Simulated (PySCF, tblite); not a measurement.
**C₅H₇BF₂: geometry, infrared bands and NMR shifts**

What infrared bands and NMR shifts should C₅H₇BF₂ (`C=C(C)/C=C(/F)BF`) show?

Programs: tblite 0.8.0 and PySCF 2.14.0, with density-fitted response routines of our own. Each step states its level of theory. These are calculated values for one molecule in the gas phase, unless marked as measured. Atoms count from 0, in the outputs and in this text.

**1. Starting geometry**

15 atoms, charge 0, multiplicity 1; geometry from: force field or distance geometry start.

Bonds of the start (Å): C0–C1 1.31, C1–C2 1.45, C1–C3 1.46, C3–C4 1.30, C4–F5 1.37, C4–B6 1.55, B6–F7 1.46, C0–H8 1.10, C0–H9 1.08, C2–H10 1.14, C2–H11 1.09, C2–H12 1.13, C3–H13 1.10, B6–H14 1.20.

**2. Geometry optimisation with GFN2-xTB**

What the job is given:

```
{"job": {"kind": "relax", "xc": "GFN2-xTB", "basis": "xTB"}, "charge": 0, "multiplicity": 1}
C     -1.577800    -1.425500     0.543900
C     -0.694300    -0.518300     0.190000
C     -1.109900     0.867600     0.058600
C      0.674400    -0.992700    -0.020300
C      1.681300    -0.247100    -0.348400
F      2.902500    -0.843600    -0.519600
B      1.496800     1.278100    -0.577900
F      1.999300     2.130500     0.495100
H     -1.299000    -2.485100     0.665200
H     -2.612000    -1.175600     0.726000
H     -2.203700     0.911700     0.382300
H     -1.025900     1.309500    -0.937600
H     -0.608200     1.477600     0.860800
H      0.873800    -2.062000     0.124000
H      1.498300     1.782900    -1.664100
```

Started as:

```
OMP_NUM_THREADS=1 python probes_run.py task.json out
```

The driver reads the jobs from task.json and runs them one after another.

Log:

```text
step      E/eV     max force
  0    -678.45078    3.858
  1    -678.88427    2.274
  2    -679.00264    2.395
  3    -679.08017    0.990
  4    -679.13090    0.629
  5    -679.16572    0.493
  6    -679.17644    0.316
  7    -679.18534    0.296
  8    -679.19425    0.393
  9    -679.20438    0.368
 10    -679.21137    0.234
 11    -679.21618    0.239
 12    -679.22067    0.209
 13    -679.22515    0.238
 14    -679.22935    0.153
 15    -679.23274    0.125
 16    -679.23536    0.132
 17    -679.23719    0.112
 18    -679.23831    0.081
 19    -679.23910    0.074
 20    -679.23985    0.075
 21    -679.24057    0.064
 22    -679.24113    0.049
 23    -679.24151    0.049
 24    -679.24179    0.047
 25    -679.24204    0.041
 26    -679.24228    0.037
 27    -679.24251    0.042
 28    -679.24279    0.050
 29    -679.24325    0.070
 30    -679.24411    0.090
 31    -679.24567    0.122
 32    -679.24791    0.150
 33    -679.25092    0.181
 34    -679.25541    0.151
 35    -679.25901    0.216
 36    -679.26368    0.208
 37    -679.26517    0.377
 38    -679.27084    0.129
 39    -679.27378    0.132
 40    -679.27792    0.149
 41    -679.28165    0.260
 42    -679.28647    0.164
 43    -679.29270    0.229
 44    -679.29621    0.208
 45    -679.30001    0.280
 46    -679.30315    0.182
 47    -679.30725    0.174
 48    -679.30888    0.142
 49    -679.31200    0.150
 50    -679.31367    0.116
 51    -679.31587    0.137
 52    -679.31858    0.146
 53    -679.32185    0.118
 54    -679.32463    0.142
 55    -679.32709    0.167
 56    -679.32977    0.158
 57    -679.33299    0.171
 58    -679.33617    0.161
 59    -679.33849    0.188
 60    -679.33984    0.122
 61    -679.34138    0.109
 62    -679.34281    0.096
 63    -679.34524    0.135
 64    -679.34720    0.176
 65    -679.34935    0.165
 66    -679.35105    0.152
 67    -679.35267    0.109
 68    -679.35422    0.110
 69    -679.35594    0.144
 70    -679.35772    0.070
 71    -679.35899    0.070
 72    -679.36038    0.091
 73    -679.36255    0.103
 74    -679.36421    0.172
 75    -679.36689    0.136
 76    -679.36879    0.130
 77    -679.37241    0.104
 78    -679.37402    0.113
 79    -679.37548    0.138
 80    -679.37698    0.112
 81    -679.37902    0.098
 82    -679.38004    0.084
 83    -679.38080    0.077
 84    -679.38167    0.092
 85    -679.38292    0.093
 86    -679.38385    0.056
 87    -679.38414    0.049
 88    -679.38420    0.019
 89    -679.38426    0.040
 90    -679.38432    0.039
 91    -679.38442    0.025
 92    -679.38447    0.015
 93    -679.38454    0.015
 94    -679.38459    0.016
 95    -679.38463    0.012
 96    -679.38465    0.011
 97    -679.38467    0.013
 98    -679.38470    0.014
 99    -679.38475    0.023
100    -679.38481    0.025
101    -679.38488    0.026
102    -679.38492    0.024
103    -679.38496    0.017
104    -679.38499    0.011
105    -679.38502    0.009
```

Step by step: (not every step is listed)

| step | energy from step 0 (eV) | largest force (eV/Å) |
| --- | --- | --- |
| 0 | 0.0000 | 3.8578 |
| 1 | -0.4335 | 2.2741 |
| 2 | -0.5519 | 2.3953 |
| 3 | -0.6294 | 0.9901 |
| 4 | -0.6801 | 0.6288 |
| 5 | -0.7149 | 0.4928 |
| 6 | -0.7257 | 0.3157 |
| 7 | -0.7346 | 0.2960 |
| 8 | -0.7435 | 0.3929 |
| 17 | -0.7864 | 0.1119 |
| 26 | -0.7915 | 0.0372 |
| 35 | -0.8082 | 0.2164 |
| 44 | -0.8454 | 0.2082 |
| 53 | -0.8711 | 0.1179 |
| 62 | -0.8920 | 0.0962 |
| 71 | -0.9082 | 0.0704 |
| 80 | -0.9262 | 0.1115 |
| 89 | -0.9335 | 0.0400 |
| 98 | -0.9339 | 0.0142 |
| 100 | -0.9340 | 0.0255 |
| 101 | -0.9341 | 0.0260 |
| 102 | -0.9341 | 0.0237 |
| 103 | -0.9342 | 0.0171 |
| 104 | -0.9342 | 0.0108 |
| 105 | -0.9342 | 0.0093 |

Distances of close pairs at the start and the end, largest changes first:

| bond | before (Å) | after (Å) | change (Å) |
| --- | --- | --- | --- |
| B6–F7 | 1.460 | 1.316 | -0.143 |
| C3–C4 | 1.295 | 1.351 | +0.056 |
| C2–H10 | 1.142 | 1.087 | -0.055 |
| C1–C2 | 1.453 | 1.495 | +0.042 |
| C2–H12 | 1.126 | 1.087 | -0.039 |
| C0–H8 | 1.102 | 1.077 | -0.025 |
| B6–H14 | 1.198 | 1.173 | -0.025 |
| C0–C1 | 1.315 | 1.339 | +0.024 |

The next job starts from the end point, and lists it.

**3. Infrared spectrum with GFN2-xTB**

What the job is given:

```
{"job": {"kind": "ir", "xc": "GFN2-xTB", "basis": "xTB"}, "charge": 0, "multiplicity": 1}
C     -1.583172    -1.533777     0.715918
C     -0.783449    -0.555794     0.272737
C     -1.270374     0.855714     0.193177
C      0.555717    -0.905984    -0.142270
C      1.604737    -0.139494    -0.511689
F      2.694000    -0.895348    -0.885582
B      1.941897     1.370248    -0.609604
F      1.152585     2.318375    -0.150829
H     -1.252746    -2.556195     0.787721
H     -2.591686    -1.335624     1.035903
H     -2.341137     0.895560     0.375023
H     -1.061154     1.279000    -0.786320
H     -0.770249     1.472140     0.936138
H      0.739949    -1.975746    -0.174134
H      2.960668     1.714915    -1.078102
```

Log:

```text
mode    cm-1     km/mol
  1      23.0      0.16
  2      82.1      2.14
  3     174.1      0.81
  4     180.6      2.61
  5     210.0      1.16
  6     251.7      0.34
  7     347.1      1.51
  8     366.6      3.46
  9     437.5      9.06
 10     448.0      9.28
 11     501.9      6.04
 12     562.1     10.05
 13     672.5      0.62
 14     741.2     82.14
 15     807.7     39.30
 16     892.4     24.56
 17     898.9     35.83
 18     928.2      8.66
 19     982.6      2.31
 20    1025.5     81.09
 21    1033.6      4.06
 22    1045.2     18.35
 23    1087.2    148.35
 24    1273.8    225.54
 25    1319.4     54.03
 26    1343.6    106.34
 27    1398.3      3.94
 28    1421.4     20.40
 29    1475.0      6.54
 30    1488.6      5.82
 31    1591.1     90.21
 32    1643.4     15.09
 33    2634.2    124.17
 34    3032.3     14.48
 35    3036.1     14.28
 36    3045.7     10.01
 37    3050.2     21.06
 38    3107.1      9.87
 39    3135.8     31.43
```

The strongest bands and the atoms that carry them (share of the mass-weighted mode):

| cm⁻¹ | km/mol | atoms |
| --- | --- | --- |
| 741 | 82.1 | H14 48 %, B6 35 %, C4 13 % |
| 1026 | 81.1 | H14 39 %, C4 27 %, F5 15 % |
| 1087 | 148.3 | C4 33 %, H14 23 %, F7 11 %, F5 11 % |
| 1274 | 225.5 | B6 45 %, H13 28 %, F7 16 % |
| 1319 | 54.0 | C1 46 %, H13 23 % |
| 1344 | 106.3 | B6 19 %, C4 19 %, H13 17 %, C1 16 % |
| 1591 | 90.2 | C3 52 %, C4 40 % |
| 2634 | 124.2 | H14 92 % |

**4. NMR shieldings: PBE0/pcSseg-1**

Same as in step 3 but for these lines:

```diff
@@ -1,2 +1,2 @@
-{"job": {"kind": "ir", "xc": "GFN2-xTB", "basis": "xTB"}, "charge": 0, "multiplicity": 1}
+{"job": {"kind": "nmr", "xc": "PBE0", "basis": "pcSseg-1"}, "charge": 0, "multiplicity": 1}
 C     -1.583172    -1.533777     0.715918
```

Level: GIAO PBE0/pcSseg-1 NMR shielding, non-relativistic, gas phase.

Log:

```text
coarse grid: 13032 points
cycle   1  E = -418.6518956646  dE =  9.406e-01  |g| = 6.320e-01  |ddm| = 3.506e+00
cycle   2  E = -418.5786181592  dE =  7.328e-02  |g| = 9.272e-01  |ddm| = 1.022e+00
cycle   3  E = -418.7217799018  dE = -1.432e-01  |g| = 1.013e-01  |ddm| = 6.594e-01
cycle   4  E = -418.7239121879  dE = -2.132e-03  |g| = 5.058e-02  |ddm| = 1.406e-01
cycle   5  E = -418.7245021682  dE = -5.900e-04  |g| = 1.662e-02  |ddm| = 5.349e-02
cycle   6  E = -418.7245642408  dE = -6.207e-05  |g| = 3.959e-03  |ddm| = 1.721e-02
cycle   7  E = -418.7245687135  dE = -4.473e-06  |g| = 8.648e-04  |ddm| = 4.726e-03
final grid: 128064 points
cycle   8  E = -418.7822654704  dE = -5.826e-05  |g| = 8.435e-03  |ddm| = 4.150e-02
cycle   9  E = -418.7822530713  dE =  1.240e-05  |g| = 1.153e-02  |ddm| = 1.755e-02
cycle  10  E = -418.7822817961  dE = -2.872e-05  |g| = 2.000e-03  |ddm| = 1.074e-02
cycle  11  E = -418.7822826301  dE = -8.340e-07  |g| = 3.616e-04  |ddm| = 1.833e-03
cycle  12  E = -418.7822826554  dE = -2.534e-08  |g| = 1.671e-04  |ddm| = 3.667e-04
cycle  13  E = -418.7822826611  dE = -5.699e-09  |g| = 4.408e-05  |ddm| = 1.568e-04
cycle  14  E = -418.7822826616  dE = -5.086e-10  |g| = 1.675e-05  |ddm| = 5.841e-05
converged SCF energy = -418.7822826616

GIAO shielding tensors (ppm)
atom      isotropic    diamagn.    paramagn.     s11        s22        s33       span
  0 C       52.064     252.529    -200.465    -46.832     64.029    138.995    185.827
  1 C       38.114     260.526    -222.412    -76.731     24.663    166.410    243.141
  2 C      162.323     247.310     -84.987    149.495    156.322    181.151     31.656
  3 C       39.202     253.919    -214.717    -55.365     47.279    125.692    181.057
  4 C       14.589     253.236    -238.648    -74.176     40.021     77.921    152.097
  5 F      289.310     475.592    -186.283    206.894    312.804    348.231    141.337
  6 B       56.657     190.988    -134.330     17.431     62.438     90.102     72.671
  7 F      194.352     472.040    -277.688      6.590     90.913    485.553    478.963
  8 H       26.077      31.225      -5.148     23.115     25.139     29.978      6.863
  9 H       26.091      30.648      -4.558     23.117     25.039     30.116      6.999
 10 H       29.669      30.018      -0.349     25.441     28.858     34.708      9.267
 11 H       29.707      30.910      -1.203     26.371     28.937     33.813      7.443
 12 H       29.052      30.267      -1.215     25.120     28.103     33.932      8.813
 13 H       24.505      32.520      -8.016     21.795     22.406     29.312      7.517
 14 H       26.379      27.870      -1.492     24.432     26.907     27.797      3.365
```

It took 87 s on 1 thread of Intel Xeon at 2.50GHz, shared host; peak memory 0.76 GiB.

The references, computed at this level on geometries of the same kind, shield at (ppm): 1H TMS 31.72, 13C TMS 186.9, 19F CFCl3 170.9, 11B BF3·OEt2 100.1. Their shielding less the atom's gives the shift. The references are single molecules in the gas phase, so shifts against H2O, NH3, PH3, H3PO4 or CFCl3 are not on the usual liquid scales and can be off by tens of ppm. Atoms listed in one row are averaged.

| atoms | environment | σ (ppm) | δ (ppm) | δ scaled to CDCl3 |
| --- | --- | --- | --- | --- |
| C4 | fully substituted alkene carbon | 14.6 | 172.3 | 166.3 |
| C1 | fully substituted alkene carbon | 38.1 | 148.8 | 143.3 |
| C3 | alkene CH | 39.2 | 147.7 | 142.3 |
| C0 | terminal =CH2 carbon | 52.1 | 134.9 | 129.7 |
| C2 | allylic methyl carbon | 162.3 | 24.6 | 22.1 |
| H13 | hydrogen on an alkene CH | 24.50 | 7.21 | 6.90 |
| H8 | hydrogen on a terminal =CH2 carbon | 26.08 | 5.64 | 5.42 |
| H9 | hydrogen on a terminal =CH2 carbon | 26.09 | 5.63 | 5.41 |
| H14 | hydrogen on a boron bonded to C, F | 26.38 | 5.34 | – |
| H10, H11, H12 | hydrogen on an allylic methyl carbon | 29.48 | 2.24 | 2.22 |
| F7 | fluorine bonded to B | 194.4 | -23.4 | – |
| F5 | vinylic fluorine | 289.3 | -118.4 | – |
| B6 | boron bonded to C, F, H | 56.7 | 43.4 | – |

The scaled column applies a straight-line fit of computed shieldings to shifts measured in CDCl3, and one for carbons that bear F (root-mean-square error 0.16 ppm for H, 1.9 ppm for C).

The run also stored atomic charges by several schemes (e):

| atoms | Mulliken | IAO | Hirshfeld | ESP fit |
| --- | --- | --- | --- | --- |
| C0 | -0.05 | -0.30 | -0.09 | -0.55 |
| C1 | -0.44 | 0.03 | 0.02 | 0.36 |
| C2 | -0.12 | -0.43 | -0.12 | -0.57 |
| C3 | -0.05 | -0.13 | -0.04 | -0.34 |
| C4 | 0.07 | 0.10 | 0.00 | 0.08 |
| F5 | -0.31 | -0.29 | -0.10 | -0.22 |
| B6 | 0.48 | 0.36 | 0.21 | 0.51 |
| F7 | -0.29 | -0.29 | -0.10 | -0.27 |

Mayer bond orders: C0–C1 1.86, C1–C2 1.07, C1–C3 1.10, C3–C4 1.68, C4–F5 0.83, C4–B6 1.02, B6–F7 1.11.

Orbitals, density, ELF and potential are computed afterwards from the orbital file.

Frontier orbitals at PBE0/pcSseg-1, with the share of their density that lies nearest to each atom:

| orbital | energy (eV) | lies on |
| --- | --- | --- |
| HOMO | -7.01 | C0, C4 about 24 % each; C1, C3 about 12 % each; F5 10 % |
| LUMO | -2.31 | B6 27 %; C3 19 %; C0, C4 about 13 % each |

ELF in a plane through or near 12 of the atoms.

Ten even steps from ' ' (0.00) to '@' (1.00):
```
                                                        
                                                        
                                                        
                                  ....                  
              ..::::..      ......##%%==                
              ==##%%##::  --**++**@@@@@@..              
              ==%%##%%==  ++##==**@@@@%%                
      ..##**::::**%%##::  --++::::**==    ::..          
      ++@@@@@@++..----    ..++%%%%::  ::%%@@@@::        
      ##@@@@@@####--++..    ==**++==--%%@@@@@@++        
      **@@@@@@%%==@@@@==++++%%----%%::**@@@@@@==        
      ::@@@@**..--##::--%%..**%%++****..####==..        
        ..      ..==::**##--::++..==%%@@##::            
            ::##%%**##..==%%@@%%  **@@@@@@**            
            --##%%++%%..::@@@@@@::--@@@@@@**            
              ::++####..  %%@@@@..  ++%%**              
                ..::::    ==##==                        
                                                        
                                                        
                                                        
```
The map spans 12.4 Å across and 9.4 Å up, centred on the molecule. Atoms in the plane (x, y in Å): C0 (2.2, -0.6), C1 (1.0, -0.1), C2 (0.8, 1.3), C3 (-0.1, -1.1), C4 (-1.5, -0.9), F5 (-2.2, -2.0), B6 (-2.4, 0.3), F7 (-2.0, 1.6), H8 (2.4, -1.7), H9 (3.1, 0.0), H13 (0.2, -2.1), H14 (-3.6, 0.2).

log10 of the density (e/Å³) in the same plane.

Ten even steps from '0' (-4.0) to '9' (2.0):
```
0000000000000000000000000000
0000000000000000000000000000
0000000000000111111000000000
0000000122212223332210000000
0000002344433344444321000000
0000123466644556665431000000
0001234578754567665432100000
0012345577754568765433210000
0013456666644566655554421000
0123567697654566766665431000
0023456666766667977776431000
0012345556777776679765431000
0011234556777976567764320000
0000134678766666556654310000
0000124678755665445553210000
0000023456544454333332100000
0000002344433333222221000000
0000000122211221111000000000
0000000000000000000000000000
0000000000000000000000000000
```
The map spans 12.4 Å across and 9.4 Å up, centred on the molecule. Atoms in the plane (x, y in Å): C0 (2.2, -0.6), C1 (1.0, -0.1), C2 (0.8, 1.3), C3 (-0.1, -1.1), C4 (-1.5, -0.9), F5 (-2.2, -2.0), B6 (-2.4, 0.3), F7 (-2.0, 1.6), H8 (2.4, -1.7), H9 (3.1, 0.0), H13 (0.2, -2.1), H14 (-3.6, 0.2).

On the surface of density 0.002 e/bohr³ the electrostatic potential runs from -0.93 V near F5 to 1.42 V near B6.

**5. What came out**

```
                                                              quantity                                 value
                             strongest single infrared mode (GFN2-xTB)                 1274 cm⁻¹, 226 km/mol
                                          zero-point energy (GFN2-xTB)                         68.2 kcal/mol
                                13C shifts against TMS (PBE0/pcSseg-1)  172.3, 148.8, 147.7, 134.9, 24.6 ppm
1H shifts against TMS (PBE0/pcSseg-1, means over atoms taken as alike)      7.21, 5.64, 5.63, 5.34, 2.24 ppm
                              19F shifts against CFCl3 (PBE0/pcSseg-1)                     -23.4, -118.4 ppm
                           11B shifts against BF3·OEt2 (PBE0/pcSseg-1)                              43.4 ppm
                                 surface potential, least and greatest                    -0.93 V and 1.42 V
```

Relaxing lowered the energy by 0.934 eV in 105 steps; the close pair that moved most is B6–F7, from 1.460 to 1.316 Å. All 39 modes are real, so the xTB geometry is a minimum. The strongest single mode, at 1274 cm⁻¹, moves mainly B6 and H13. GFN2-xTB is a fitted tight-binding method: band positions and strengths are rough. Its intensities can rank the bands wrongly. H13 (hydrogen on an alkene CH) lies farthest downfield among hydrogen, at 7.21 ppm; olefinic region. At PBE0/pcSseg-1: Shielding is most anisotropic at F7 (span 479 ppm, paramagnetic term -278 ppm). By nearest atom (PBE0/pcSseg-1), the HOMO sits on C0, C4 about 24 % each; C1, C3 about 12 % each and the LUMO on B6 27 %; C3 19 %.
